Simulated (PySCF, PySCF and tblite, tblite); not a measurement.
# C₇H₈O₃: a path driven as a shift of bonds, and NMR exchange

Aim: the barrier and rate of a shift of bonds in C₇H₈O₃ (`CO/C=C\CC#CC(=O)O`), and what it does to NMR lines.

Computed with tblite 0.8.0 (tight binding) and PySCF 2.14.0 (DFT, with response routines of our own); each step states its level. Atoms count from 0 throughout.

## 1. The molecule as given

18 atoms, charge 0, multiplicity 1; geometry from: force field or distance geometry start.

Bonds of the start (Å): C0–H10 1.10, C0–H11 1.10, C0–H12 1.08, C0–O1 1.42, C2–C3 1.34, C2–H13 1.08, C3–C4 1.51, C3–H14 1.08, C4–C5 1.48, C4–H15 1.10, C4–H16 1.09, C5–C6 1.20, C6–C7 1.43, C7–O8 1.23, C7–O9 1.35, O1–C2 1.37, O9–H17 0.98.

## 2. GFN2-xTB relaxation, start minimum

The job: settings as JSON, then the geometry in Å.

```
{"job": {"xc": "GFN2-xTB", "basis": "xTB", "kind": "relax"}, "charge": 0, "multiplicity": 1}
C      2.706800     2.290100     0.716900
O      1.840100     1.262800     1.189800
C      2.002100     0.091600     0.500000
C      1.061100    -0.858200     0.471400
C     -0.255300    -0.811900     1.203500
C     -1.354100    -0.957100     0.226000
C     -2.246200    -1.071900    -0.566200
C     -3.309500    -1.211100    -1.506300
O     -3.226000    -1.885500    -2.526600
O     -4.438800    -0.547100    -1.175800
H      2.483600     3.199600     1.287600
H      2.499500     2.495200    -0.338700
H      3.745600     2.031200     0.878600
H      2.936100    -0.009900    -0.035300
H      1.263000    -1.761900    -0.086000
H     -0.379200     0.125200     1.766800
H     -0.291400    -1.623100     1.929500
H     -5.046300    -0.751700    -1.917800
```

Command:

```
> OMP_NUM_THREADS=1 python ens_run.py task.json out
```

This one command runs the whole study; its stages follow in the order run.

Standard output:

```text
step      E/eV     max force
  0    -848.18815    1.706
  1    -848.20357    2.620
  2    -848.25113    0.972
  3    -848.25749    1.073
  4    -848.27088    0.230
  5    -848.27902    0.322
  6    -848.28590    0.443
  7    -848.29036    0.258
  8    -848.29341    0.119
  9    -848.29541    0.116
 10    -848.29658    0.084
 11    -848.29753    0.082
 12    -848.29864    0.100
 13    -848.29983    0.118
 14    -848.30117    0.102
 15    -848.30268    0.098
 16    -848.30436    0.106
 17    -848.30606    0.105
 18    -848.30775    0.104
 19    -848.30934    0.095
 20    -848.31069    0.086
 21    -848.31165    0.063
 22    -848.31225    0.050
 23    -848.31267    0.041
 24    -848.31300    0.042
 25    -848.31324    0.035
 26    -848.31341    0.030
 27    -848.31357    0.038
 28    -848.31374    0.036
 29    -848.31391    0.032
 30    -848.31402    0.025
 31    -848.31410    0.019
 32    -848.31416    0.021
 33    -848.31422    0.019
 34    -848.31426    0.013
 35    -848.31430    0.013
 36    -848.31433    0.018
 37    -848.31438    0.019
 38    -848.31443    0.017
 39    -848.31446    0.015
 40    -848.31449    0.015
 41    -848.31453    0.017
 42    -848.31459    0.023
 43    -848.31465    0.021
 44    -848.31470    0.018
 45    -848.31475    0.020
 46    -848.31480    0.021
 47    -848.31486    0.024
 48    -848.31491    0.017
 49    -848.31494    0.013
 50    -848.31496    0.013
 51    -848.31498    0.013
 52    -848.31501    0.012
 53    -848.31503    0.009
 54    -848.31504    0.008
 55    -848.31506    0.011
 56    -848.31509    0.015
 57    -848.31513    0.014
 58    -848.31516    0.014
 59    -848.31520    0.014
 60    -848.31523    0.016
 61    -848.31528    0.017
 62    -848.31532    0.012
 63    -848.31534    0.012
 64    -848.31537    0.013
 65    -848.31540    0.023
 66    -848.31545    0.041
 67    -848.31551    0.050
 68    -848.31558    0.024
 69    -848.31567    0.024
 70    -848.31571    0.038
 71    -848.31577    0.028
 72    -848.31583    0.019
 73    -848.31586    0.019
 74    -848.31591    0.020
 75    -848.31595    0.021
 76    -848.31599    0.016
 77    -848.31601    0.014
 78    -848.31603    0.023
 79    -848.31607    0.022
 80    -848.31612    0.020
 81    -848.31619    0.026
 82    -848.31628    0.030
 83    -848.31639    0.027
 84    -848.31650    0.030
 85    -848.31656    0.027
 86    -848.31661    0.024
 87    -848.31666    0.021
 88    -848.31673    0.017
 89    -848.31674    0.010
 90    -848.31677    0.009
 91    -848.31678    0.014
 92    -848.31680    0.017
 93    -848.31682    0.013
 94    -848.31684    0.014
 95    -848.31686    0.011
 96    -848.31689    0.012
 97    -848.31692    0.017
 98    -848.31695    0.011
 99    -848.31698    0.013
100    -848.31701    0.014
101    -848.31705    0.019
102    -848.31710    0.020
103    -848.31715    0.014
104    -848.31719    0.016
105    -848.31722    0.017
106    -848.31726    0.021
107    -848.31732    0.025
108    -848.31741    0.020
109    -848.31749    0.020
110    -848.31755    0.019
111    -848.31760    0.019
112    -848.31765    0.017
113    -848.31769    0.011
114    -848.31773    0.011
115    -848.31774    0.010
116    -848.31776    0.010
117    -848.31778    0.011
118    -848.31779    0.010
119    -848.31781    0.008
120    -848.31782    0.010
121    -848.31784    0.011
122    -848.31787    0.010
123    -848.31789    0.011
124    -848.31791    0.012
125    -848.31793    0.010
126    -848.31795    0.008
127    -848.31797    0.006
128    -848.31798    0.007
129    -848.31799    0.019
130    -848.31799    0.019
131    -848.31800    0.005
132    -848.31801    0.014
133    -848.31802    0.015
134    -848.31802    0.011
135    -848.31803    0.007
136    -848.31804    0.013
137    -848.31804    0.017
138    -848.31805    0.015
139    -848.31806    0.007
140    -848.31807    0.008
141    -848.31808    0.013
142    -848.31809    0.017
143    -848.31810    0.015
144    -848.31812    0.011
145    -848.31814    0.009
146    -848.31815    0.011
147    -848.31816    0.011
148    -848.31818    0.010
149    -848.31820    0.016
150    -848.31821    0.012
151    -848.31822    0.007
152    -848.31823    0.009
153    -848.31824    0.017
154    -848.31826    0.022
155    -848.31828    0.017
156    -848.31830    0.011
157    -848.31833    0.013
158    -848.31836    0.022
159    -848.31839    0.027
160    -848.31845    0.024
161    -848.31853    0.023
162    -848.31864    0.025
163    -848.31876    0.034
164    -848.31871    0.073
165    -848.31893    0.040
166    -848.31901    0.030
167    -848.31908    0.012
168    -848.31914    0.049
169    -848.31921    0.011
170    -848.31924    0.013
171    -848.31926    0.011
172    -848.31927    0.010
173    -848.31929    0.009
174    -848.31930    0.009
175    -848.31932    0.013
176    -848.31933    0.011
177    -848.31934    0.016
178    -848.31935    0.012
179    -848.31935    0.007
180    -848.31936    0.007
181    -848.31937    0.010
182    -848.31937    0.008
183    -848.31938    0.005
184    -848.31938    0.004
185    -848.31938    0.004
186    -848.31938    0.003
187    -848.31939    0.003
```

Gain 0.131 eV; displacement 0.30 Å root mean square.

## 3. Relaxed scan, to the middle

The job: settings as JSON, then the geometry in Å.

```
{"job": {"xc": "GFN2-xTB", "basis": "xTB", "coordinate": [["d", [17, 9], 1], ["d", [17, 8], -1]], "kind": "drive"}, "charge": 0, "multiplicity": 1}
C      2.866947     2.241444     0.838751
O      1.806261     1.334362     1.012717
C      1.949668     0.133923     0.384977
C      1.010899    -0.802869     0.408302
C     -0.310266    -0.627925     1.104470
C     -1.407018    -0.840045     0.190506
C     -2.304048    -1.029848    -0.589710
C     -3.344853    -1.258647    -1.548054
O     -3.167401    -1.576580    -2.695867
O     -4.565615    -1.077157    -1.016798
H      2.612240     3.126766     1.418649
H      2.984102     2.520064    -0.213827
H      3.811562     1.826728     1.206812
H      2.890323    -0.025343    -0.130372
H      1.178122    -1.735432    -0.104531
H     -0.371698     0.382064     1.515740
H     -0.405132    -1.345549     1.927122
H     -5.242853    -1.239638    -1.691659
```

Standard output:

```text
point  coordinate     E/eV
  0     -1.226     -848.29575
  1     -1.093     -848.22683
  2     -0.960     -848.11174
  3     -0.824     -847.94964
  4     -0.686     -847.74083
  5     -0.543     -847.49290
  6     -0.384     -847.21826
  7     -0.202     -846.97250
  8     -0.001     -846.86667
```

The highest point is number 8, 33.0 kcal/mol above the first.

## 4. Relaxed scan, from the middle, back

The job: settings as JSON, then the geometry in Å.

```
{"job": {"xc": "GFN2-xTB", "basis": "xTB", "coordinate": [["d", [17, 9], 1], ["d", [17, 8], -1]], "kind": "drive"}, "charge": 0, "multiplicity": 1}
C      2.873399     2.237999     0.831247
O      1.814765     1.327045     1.001509
C      1.957342     0.128571     0.372566
C      1.013984    -0.804153     0.392257
C     -0.295492    -0.627680     1.110449
C     -1.424002    -0.832155     0.239164
C     -2.363388    -0.997928    -0.496934
C     -3.496976    -1.190667    -1.318605
O     -3.468845    -1.534297    -2.540850
O     -4.698434    -1.045283    -0.930818
H      2.610529     3.124637     1.405687
H      2.996672     2.511513    -0.221564
H      3.816896     1.829055     1.207453
H      2.898370    -0.030016    -0.141974
H      1.178796    -1.739900    -0.115098
H     -0.349604     0.383668     1.521084
H     -0.369845    -1.345159     1.936005
H     -4.754845    -1.404568    -2.212998
```

Standard output:

```text
point  coordinate     E/eV
  0     -0.209     -846.97987
  1     -0.395     -847.23824
  2     -0.558     -847.52084
  3     -0.705     -847.77156
  4     -0.847     -847.98034
  5     -0.986     -848.13792
  6     -1.124     -848.24682
  7     -1.262     -848.30534
```

## 5. Relaxed scan, from the middle, on

job is that of step 4.

Standard output:

```text
point  coordinate     E/eV
  0      0.207     -846.97613
  1      0.393     -847.23084
  2      0.556     -847.51455
  3      0.704     -847.76577
  4      0.846     -847.97613
  5      0.985     -848.13451
  6      1.124     -848.24232
  7      1.263     -848.30292
```

## 6. Nudged elastic band, leg 1

The job: settings as JSON, then the geometry in Å.

```
{"job": {"xc": "GFN2-xTB", "basis": "xTB", "kind": "neb"}, "charge": 0, "multiplicity": 1}
C      2.865273     2.238050     0.826292
O      1.797979     1.339274     1.002964
C      1.941698     0.129037     0.394408
C      1.000669    -0.805176     0.427449
C     -0.323605    -0.616798     1.114171
C     -1.415911    -0.834923     0.196328
C     -2.309143    -1.028892    -0.587227
C     -3.344404    -1.265705    -1.549493
O     -3.160368    -1.596414    -2.692666
O     -4.567937    -1.076148    -1.027609
H      2.611255     3.132002     1.393235
H      2.992551     2.502467    -0.228853
H      3.804412     1.822128     1.206904
H      2.884679    -0.040273    -0.113560
H      1.168292    -1.745594    -0.070658
H     -0.383236     0.398250     1.513072
H     -0.425406    -1.324572     1.944489
H     -5.241404    -1.245220    -1.704577
```

Standard output:

```text
image   E - E0 / eV
  0       0.0000
  1       0.0894
  2       0.8122
  3       1.4536
  4       0.2257
  5       0.0145
  6       0.0020
```

The highest point is number 3, 33.5 kcal/mol above the first.

## 7. Saddle search, leg 1

The job: settings as JSON, then the geometry in Å.

```
{"job": {"xc": "GFN2-xTB", "basis": "xTB", "kind": "saddle"}, "charge": 0, "multiplicity": 1}
C      2.877415     2.239129     0.709929
O      1.817904     1.330743     0.889364
C      1.956639     0.128844     0.266033
C      1.013877    -0.804251     0.294720
C     -0.298088    -0.620812     1.005410
C     -1.419343    -0.823644     0.124604
C     -2.335378    -1.009705    -0.635524
C     -3.480587    -1.197496    -1.442299
O     -3.476892    -1.551481    -2.662197
O     -4.672599    -1.033448    -1.035443
H      2.617737     3.128509     1.281351
H      2.996882     2.509123    -0.344536
H      3.821923     1.830785     1.084798
H      2.894889    -0.037039    -0.251404
H      1.174749    -1.740798    -0.212320
H     -0.348080     0.389962     1.416850
H     -0.386590    -1.335897     1.831232
H     -4.754459    -1.402525    -2.320570
```

Standard output:

```text
step      E/eV     max force
  0    -846.86578   0.0654
  1    -846.86832   0.1978
  2    -846.86798   0.0270
  3    -846.86911   0.0975
  4    -846.86870   0.0357
  5    -846.86918   0.0090
  6    -846.86935   0.0289
  7    -846.86928   0.0051
  8    -846.86937   0.0121
  9    -846.86944   0.0202
 10    -846.86948   0.0136
 11    -846.86950   0.0194
 12    -846.86952   0.0112
 13    -846.86952   0.0273
 14    -846.86951   0.0319
 15    -846.86952   0.0317
 16    -846.86954   0.0014
lowest wavenumbers (cm-1): -1772.2 14.1 18.5 55.6 71.2 127.9
```

Point group C1; 1 imaginary mode, 1772i cm⁻¹, carried by H17. Steps downhill from it reached both ends.

## 8. Shieldings, start: PBE/pcSseg-1

The job: settings as JSON, then the geometry in Å.

```
{"job": {"kind": "nmr", "xc": "PBE", "basis": "pcSseg-1", "pop": false}, "charge": 0, "multiplicity": 1}
C      2.866947     2.241444     0.838751
O      1.806261     1.334362     1.012717
C      1.949668     0.133923     0.384977
C      1.010899    -0.802869     0.408302
C     -0.310266    -0.627925     1.104470
C     -1.407018    -0.840045     0.190506
C     -2.304048    -1.029848    -0.589710
C     -3.344853    -1.258647    -1.548054
O     -3.167401    -1.576580    -2.695867
O     -4.565615    -1.077157    -1.016798
H      2.612240     3.126766     1.418649
H      2.984102     2.520064    -0.213827
H      3.811562     1.826728     1.206812
H      2.890323    -0.025343    -0.130372
H      1.178122    -1.735432    -0.104531
H     -0.371698     0.382064     1.515740
H     -0.405132    -1.345549     1.927122
H     -5.242853    -1.239638    -1.691659
```

Standard output:

```text
coarse grid: 15824 points
cycle   1  E = -496.1318400182  dE =  1.567e+00  |g| = 1.178e+00  |ddm| = 4.341e+00
cycle   2  E = -495.0947351356  dE =  1.037e+00  |g| = 2.523e+00  |ddm| = 3.918e+00
cycle   3  E = -496.2695867876  dE = -1.175e+00  |g| = 7.777e-01  |ddm| = 3.390e+00
cycle   4  E = -496.3912440278  dE = -1.217e-01  |g| = 1.775e-01  |ddm| = 7.355e-01
cycle   5  E = -496.3939858193  dE = -2.742e-03  |g| = 1.161e-01  |ddm| = 2.283e-01
cycle   6  E = -496.3961063487  dE = -2.121e-03  |g| = 6.582e-02  |ddm| = 1.337e-01
cycle   7  E = -496.3971699396  dE = -1.064e-03  |g| = 1.391e-02  |ddm| = 5.263e-02
cycle   8  E = -496.3972129937  dE = -4.305e-05  |g| = 4.046e-03  |ddm| = 1.580e-02
cycle   9  E = -496.3972160710  dE = -3.077e-06  |g| = 1.917e-03  |ddm| = 4.737e-03
final grid: 155056 points
cycle  10  E = -496.5196438933  dE =  3.836e-06  |g| = 2.398e-02  |ddm| = 7.568e-02
cycle  11  E = -496.5191545048  dE =  4.894e-04  |g| = 5.512e-02  |ddm| = 6.709e-02
cycle  12  E = -496.5197204221  dE = -5.659e-04  |g| = 1.305e-02  |ddm| = 5.433e-02
cycle  13  E = -496.5197568458  dE = -3.642e-05  |g| = 1.875e-03  |ddm| = 1.021e-02
cycle  14  E = -496.5197574923  dE = -6.465e-07  |g| = 5.894e-04  |ddm| = 1.703e-03
cycle  15  E = -496.5197575445  dE = -5.216e-08  |g| = 4.360e-04  |ddm| = 6.562e-04
cycle  16  E = -496.5197575864  dE = -4.197e-08  |g| = 5.774e-05  |ddm| = 3.431e-04
cycle  17  E = -496.5197575870  dE = -5.186e-10  |g| = 3.215e-05  |ddm| = 8.164e-05
cycle  18  E = -496.5197575872  dE = -2.522e-10  |g| = 8.269e-06  |ddm| = 3.263e-05
converged SCF energy = -496.5197575872

GIAO shielding tensors (ppm)
atom      isotropic    diamagn.    paramagn.     s11        s22        s33       span
  0 C      120.694     241.264    -120.570     87.272     93.159    181.652     94.379
  1 O      225.706     401.737    -176.031    107.073    274.915    295.129    188.056
  2 C       29.350     253.767    -224.417    -56.267     60.750     83.566    139.834
  3 C       78.214     257.679    -179.464    -13.075    103.302    144.416    157.490
  4 C      164.049     251.599     -87.550    146.986    163.767    181.394     34.408
  5 C       86.684     264.014    -177.330     -1.324     16.579    244.798    246.121
  6 C      106.245     250.149    -143.905     25.537     32.627    260.570    235.033
  7 C       28.627     256.756    -228.129    -67.121     72.343     80.657    147.778
  8 O     -110.899     404.160    -515.059   -346.594   -228.400    242.297    588.890
  9 O      106.869     386.685    -279.816    -44.351    123.971    240.989    285.340
 10 H       27.605      27.496       0.109     23.960     25.702     33.153      9.192
 11 H       27.771      28.591      -0.820     24.163     25.710     33.438      9.275
 12 H       27.802      25.892       1.910     24.345     25.545     33.517      9.172
 13 H       25.442      32.260      -6.818     23.240     25.016     28.070      4.830
 14 H       26.982      32.998      -6.016     24.760     26.846     29.340      4.580
 15 H       27.721      31.862      -4.141     22.496     28.195     32.471      9.975
 16 H       28.686      27.792       0.893     23.262     27.675     35.120     11.858
 17 H       25.690      26.883      -1.193     20.158     23.784     33.128     12.970
```

Run time: 72 s. Hardware: 1 thread of Arm Neoverse N1, shared host; peak memory 0.78 GiB.

Key values: HOMO -5.49 eV, LUMO -1.84 eV; dipole 3.34 D.

## 9. Shieldings, saddle of leg 1: PBE/pcSseg-1

The job: settings as JSON, then the geometry in Å.

```
{"job": {"kind": "nmr", "xc": "PBE", "basis": "pcSseg-1", "pop": false}, "charge": 0, "multiplicity": 1}
C      2.861839     2.231917     0.672672
O      1.801863     1.328779     0.874202
C      1.924495     0.126662     0.248385
C      0.990357    -0.813161     0.314348
C     -0.300265    -0.637380     1.066556
C     -1.435326    -0.818750     0.198180
C     -2.356146    -0.986597    -0.560602
C     -3.454049    -1.172900    -1.430747
O     -3.361790    -1.417919    -2.673810
O     -4.674621    -1.120749    -1.082577
H      2.619989     3.122277     1.250260
H      2.959633     2.501714    -0.384060
H      3.811836     1.817389     1.026381
H      2.843502    -0.033436    -0.304387
H      1.138143    -1.747531    -0.200810
H     -0.334228     0.366425     1.496182
H     -0.371124    -1.367504     1.880496
H     -4.664109    -1.379237    -2.390669
```

Standard output:

```text
coarse grid: 15824 points
cycle   1  E = -496.0911811373  dE =  1.604e+00  |g| = 1.160e+00  |ddm| = 4.508e+00
cycle   2  E = -495.4083575564  dE =  6.828e-01  |g| = 2.222e+00  |ddm| = 3.749e+00
cycle   3  E = -496.3272372525  dE = -9.189e-01  |g| = 2.959e-01  |ddm| = 2.900e+00
cycle   4  E = -496.3451957984  dE = -1.796e-02  |g| = 1.318e-01  |ddm| = 5.010e-01
cycle   5  E = -496.3478391280  dE = -2.643e-03  |g| = 8.923e-02  |ddm| = 1.908e-01
cycle   6  E = -496.3497199337  dE = -1.881e-03  |g| = 2.473e-02  |ddm| = 8.915e-02
cycle   7  E = -496.3498248237  dE = -1.049e-04  |g| = 1.347e-02  |ddm| = 2.404e-02
cycle   8  E = -496.3498696016  dE = -4.478e-05  |g| = 2.829e-03  |ddm| = 1.303e-02
cycle   9  E = -496.3498711786  dE = -1.577e-06  |g| = 9.570e-04  |ddm| = 2.624e-03
final grid: 155056 points
cycle  10  E = -496.4754541546  dE =  8.961e-06  |g| = 2.493e-02  |ddm| = 9.367e-02
cycle  11  E = -496.4749612104  dE =  4.929e-04  |g| = 5.579e-02  |ddm| = 6.773e-02
cycle  12  E = -496.4755419340  dE = -5.807e-04  |g| = 1.162e-02  |ddm| = 5.358e-02
cycle  13  E = -496.4755724598  dE = -3.053e-05  |g| = 2.612e-03  |ddm| = 9.320e-03
cycle  14  E = -496.4755737810  dE = -1.321e-06  |g| = 6.439e-04  |ddm| = 2.317e-03
cycle  15  E = -496.4755738275  dE = -4.651e-08  |g| = 4.249e-04  |ddm| = 7.596e-04
cycle  16  E = -496.4755738668  dE = -3.931e-08  |g| = 1.412e-04  |ddm| = 3.856e-04
cycle  17  E = -496.4755738716  dE = -4.741e-09  |g| = 3.218e-05  |ddm| = 1.182e-04
cycle  18  E = -496.4755738718  dE = -2.111e-10  |g| = 1.234e-05  |ddm| = 3.807e-05
converged SCF energy = -496.4755738718

GIAO shielding tensors (ppm)
atom      isotropic    diamagn.    paramagn.     s11        s22        s33       span
  0 C      120.615     241.144    -120.529     87.125     92.988    181.732     94.607
  1 O      224.151     401.738    -177.588    104.375    272.656    295.421    191.047
  2 C       28.773     253.450    -224.678    -57.061     59.213     84.165    141.227
  3 C       79.446     257.692    -178.247    -11.240    104.561    145.016    156.255
  4 C      163.704     252.080     -88.376    146.275    163.213    181.624     35.349
  5 C       76.138     262.426    -186.288    -11.394      4.552    235.256    246.650
  6 C      109.917     243.271    -133.354     33.383     36.463    259.905    226.522
  7 C       12.195     245.061    -232.866    -51.449     -9.097     97.132    148.581
  8 O      -85.244     391.651    -476.895   -211.961    -79.645     35.875    247.836
  9 O      -85.073     400.913    -485.987   -212.647    -83.950     41.378    254.025
 10 H       27.575      27.411       0.165     23.946     25.662     33.119      9.173
 11 H       27.746      28.325      -0.579     24.150     25.683     33.404      9.254
 12 H       27.781      25.832       1.948     24.307     25.532     33.503      9.196
 13 H       25.402      31.989      -6.587     23.221     24.960     28.026      4.805
 14 H       27.010      32.684      -5.674     24.744     26.999     29.287      4.543
 15 H       27.584      31.658      -4.074     22.471     28.030     32.251      9.780
 16 H       28.570      27.660       0.910     23.220     27.523     34.967     11.747
 17 H       11.585      28.805     -17.220      0.036     12.847     21.872     21.836
```

Wall time 87 s (1 thread of Arm Neoverse N1, shared host); peak memory 0.75 GiB.

This run: HOMO -5.66 eV, LUMO -2.24 eV; dipole 5.04 D.

The fields below are evaluated on a grid from the run's orbitals.

Frontier orbitals at PBE/pcSseg-1, with the share of their density that lies nearest to each atom:

| orbital | energy (eV) | lies on |
| --- | --- | --- |
| HOMO | -5.66 | C3 33 %; O1 29 %; C2 17 % |
| LUMO | -2.24 | C5, C7 about 27 % each; O8, O9 about 13 % each; C6 11 % |

ELF in a plane through or near 6 of the atoms.

Ten even steps from '0' (0.00) to '9' (0.98):
```
0000000000000000000000000000
0000000000000000000000000000
0000000000000000000000000000
0000000000000041000000000000
0000000000000397000000000000
0000000000000497000000000000
0000000000022584243200000000
0000000000113717676400000000
0000078015312749487611320000
0000299528720347172755541000
0000399866550005872918762000
0000168128850003677827773000
0000002462330001342352474000
0000001782000000110110142000
0000000572000000000000000000
0000000231000000000000000000
0000000000000000000000000000
0000000000000000000000000000
0000000000000000000000000000
0000000000000000000000000000
```
The map spans 15.8 Å across and 9.6 Å up, centred on the molecule. Atoms in the plane (x, y in Å): C0 (-3.6, -0.9), O1 (-2.3, -0.2), C4 (0.2, 1.1), C5 (1.5, 0.5), C6 (2.6, 0.1), C7 (3.9, -0.5).

On the surface of density 0.002 e/bohr³ the electrostatic potential runs from -1.47 V near O9 to 1.21 V near H13.

(Continued in part 2 of 2.)
